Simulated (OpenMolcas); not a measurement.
# O, step by step

Aim: a series of 9 runs (ROHF/cc-pVDZ, CASSCF(6,4)/cc-pVDZ, CASPT2(6,4)/cc-pVDZ, CASPT2[IPEA 0](6,4)/cc-pVDZ, SC-NEVPT2(6,4)/cc-pVDZ, PC-NEVPT2(6,4)/cc-pVDZ, MC-PDFT[tPBE](6,4)/cc-pVDZ, MC-PDFT[ftPBE](6,4)/cc-pVDZ, and more) of O. 

The results are computed with OpenMolcas 26.06.

54 further runs of the same task are left out: 54 set aside as unsound or not needed.

**1. A single-point energy at ROHF/cc-pVDZ (run 1)**

struct.xyz

```xyz
1

O      0.000000     0.000000     0.000000
```

step1.input

```
&GATEWAY
BasLib = $CurrDir
Coord = struct.xyz
Basis = cc-pVDZ
Group = NoSym
&SEWARD
&SCF
UHF
Spin = 3
PrOrbitals = 1 1
&RASSCF
FileOrb = $Project.UnaOrb
Spin = 3
Nactel = 2 0 0
Inactive = 3
Ras2 = 2
OutOrbitals = Canonical
OrbListing = Nothing
```

The basis set cc-pVDZ is read from a file made from the Basis Set Exchange's data (not shown).

On the command line:

```console
export MOLCAS_MEM=1860
pymolcas step1.input > step1.log
```

Output:

```text
--- Start Module: gateway ---
[...]
--- Stop Module: gateway /rc=_RC_ALL_IS_WELL_ ---
[...]
      Basis functions           14
[...]
--- Start Module: scf ---
[...]
       Convergence after  20 Iterations
[...]
::    Total SCF energy                                -74.7921660583
[...]
      Total spin, S                                     1.0014548892
[...]
--- Stop Module: scf /rc=_RC_ALL_IS_WELL_ ---
[...]
--- Start Module: rasscf ---
[...]
      Number of active orbitals                  2
[...]
      Spin quantum number                      1.0
[...]
      Active orbitals                            2
[...]
      Number of CSFs                             1
[...]
      Number of root(s) required                 1
[...]
      Convergence after  7 iterations
[...]
      printout of CI-coefficients larger than  0.05 for root  1
      energy=     -74.787513
      conf/sym  11     Coeff  Weight
             1  uu   1.00000 1.00000
      Natural orbitals and occupation numbers for root  1
      sym 1:   1.000000   1.000000
      ************************************************************************************************************************
      *                                                    Final results                                                     *
[...]
::    RASSCF root number  1 Total energy:    -74.78751307
[...]
      Total electronic charge=    8.000000
      Total            charge=   -0.000000
[...]
      Dipole Moment (debye):
      Origin of the operator (angstrom)=    0.0000    0.0000    0.0000
                   X= -2.1110E-16               Y=  7.3574E-17               Z=  3.0530E-16           Total=  3.7840E-16
      Quadrupole Moment (debye*angstrom):
[...]
--- Stop Module: rasscf /rc=_RC_ALL_IS_WELL_ ---
[...]
```

Run time: 3.6 s. Hardware: 1 thread of AMD EPYC 7R43 (Zen 3), shared host; peak memory 0.37 GiB.

**2. The O atom: a single-point energy at CASSCF(6,4)/cc-pVDZ (run 2)**

struct.xyz is that of step 1.

step2.input

```
&gateway
baslib=$CurrDir
coord=struct.xyz
basis=cc-pVDZ
group=NoSym
&seward
&rasscf
fileorb=$CurrDir/step1.RasOrb
spin=3
nactel=6 0 0
inactive=1
ras2=4
orblisting=Nothing
```

The basis set cc-pVDZ is read from a file made from the Basis Set Exchange's data (not shown).

Run the same way, it converges to -74.78751 Eh (log not shown).

Runs 3 to 4 aren't shown in full; the table further down has their settings and results.

**3. The O atom: the energy at SC-NEVPT2(6,4)/cc-pVDZ (run 5)**

struct.xyz is that of step 2.

step5.input

```
&GATEWAY
BasLib=$CurrDir
Coord=struct.xyz
Basis=cc-pVDZ
Group=NoSym
&SEWARD
&RASSCF
FileOrb=$CurrDir/step2.RasOrb
Spin=3
Nactel=6 0 0
Inactive=1
Ras2=4
OrbListing=Nothing
&CASPT2
SC-NEVPT2
Frozen=1
```

The basis set cc-pVDZ is read from a file made from the Basis Set Exchange's data (not shown).

Run the same way, it converges to -74.88560 Eh (log not shown).

Runs 6 to 8 aren't shown in full; the table further down has their settings and results.

**4. The O atom: the energy at MRCI(6,4)/cc-pVDZ (run 9)**

struct.xyz is that of step 3.

step9.inp

```
* O MRCI

&gateway
 baslib=$CurrDir
 coord=struct.xyz
 basis=cc-pVDZ
 group=NoSym

&seward

&rasscf
 fileorb=$CurrDir/step2.RasOrb
 spin=3
 nactel=6 0 0
 inactive=1
 ras2=4
 orblisting=Nothing

&motra
 lumorb
 frozen=1

&guga
 electrons=6
 spin=3
 inactive=0
 active=4
 ciall=1

&mrci
 sdci
```

The basis set cc-pVDZ is read from a file made from the Basis Set Exchange's data (not shown).

On the command line:

```console
export MOLCAS_MEM=1860
pymolcas step9.inp > step9.log
```

Output:

```text
--- Start Module: gateway ---
[...]
--- Stop Module: gateway /rc=_RC_ALL_IS_WELL_ ---
[...]
      Basis functions           14
[...]
      Number of active orbitals                  4
[...]
      Spin quantum number                      1.0
[...]
      Active orbitals                            4
[...]
      Number of CSFs                             6
[...]
      Number of root(s) required                 1
[...]
      Convergence after  4 iterations
[...]
      printout of CI-coefficients larger than  0.05 for root  1
      energy=     -74.787513
      conf/sym  1111     Coeff  Weight
             1  22uu   1.00000 1.00000
      Natural orbitals and occupation numbers for root  1
      sym 1:   2.000000   2.000000   1.000000   1.000000
      ************************************************************************************************************************
      *                                                    Final results                                                     *
[...]
::    RASSCF root number  1 Total energy:    -74.78751307
[...]
      Dipole Moment (debye):
      Origin of the operator (angstrom)=    0.0000    0.0000    0.0000
                   X=  4.0785E-14               Y=  7.5495E-15               Z=  1.8182E-14           Total=  4.5288E-14
      Quadrupole Moment (debye*angstrom):
[...]
--- Start Module: guga ---
[...]
--- Stop Module: guga /rc=_RC_ALL_IS_WELL_ ---
[...]
       (But an ACPF correction will be computed)
       USE THE DEFAULT ACPF G-VALUE GFAC=  0.33333333333333331
[...]
                      CI ENERGY:   -74.90738124
[...]
                ACPF CORRECTION:    -0.00238397
[...]
      Total electronic charge=    8.000000
      Total            charge=    0.000000
[...]
     ACPF CORRECTION:     -0.00238397
[...]
  CI State   1     Total energy:    -74.90738124     QDav:     -0.00361188     QACPF:     -0.00238397
[...]
```

Wall time 2.7 s (1 thread of AMD EPYC 7R43 (Zen 3), shared host); peak memory 0.37 GiB.

**5. All runs side by side**

```tsv
run	level	active rule	inactive	energy (Eh)	dipole moment (D) of the reference	wall time
1	ROHF/cc-pVDZ	–	–	-74.787513	0.00	3.6 s
2	CASSCF(6,4)/cc-pVDZ	full valence	1	-74.787513	0.00	2.4 s
3	CASPT2(6,4)/cc-pVDZ	full valence	1	-74.897766	0.00	2.5 s
4	CASPT2[IPEA 0](6,4)/cc-pVDZ	full valence	1	-74.901541	0.00	2.5 s
5	SC-NEVPT2(6,4)/cc-pVDZ	full valence	1	-74.885604	0.00	2.5 s
6	PC-NEVPT2(6,4)/cc-pVDZ	full valence	1	-74.885790	0.00	2.5 s
7	MC-PDFT[tPBE](6,4)/cc-pVDZ	full valence	1	-74.970751	0.00	2.6 s
8	MC-PDFT[ftPBE](6,4)/cc-pVDZ	full valence	1	-74.994677	0.00	2.7 s
9	MRCI(6,4)/cc-pVDZ	full valence	1	-74.907381	0.00	2.7 s
```

**6. Summary of results**

| quantity | value |
| --- | --- |
| O atom, run 9: total energy | -74.90738 Eh |
| O atom, run 9: dipole moment (CASSCF density) | 0.00 D |

Below the ROHF energy at the same shape and in the same basis (cc-pVDZ): CASSCF(6,4) +0.0 mEh; CASPT2(6,4) -110.3 mEh; CASPT2[IPEA 0](6,4) -114.0 mEh; SC-NEVPT2(6,4) -98.1 mEh; PC-NEVPT2(6,4) -98.3 mEh; MRCI(6,4) -119.9 mEh. Active-space methods hold only the correlation inside their space unless a perturbation or CI step follows. All runs together took 24 s, the longest 3.6 s.
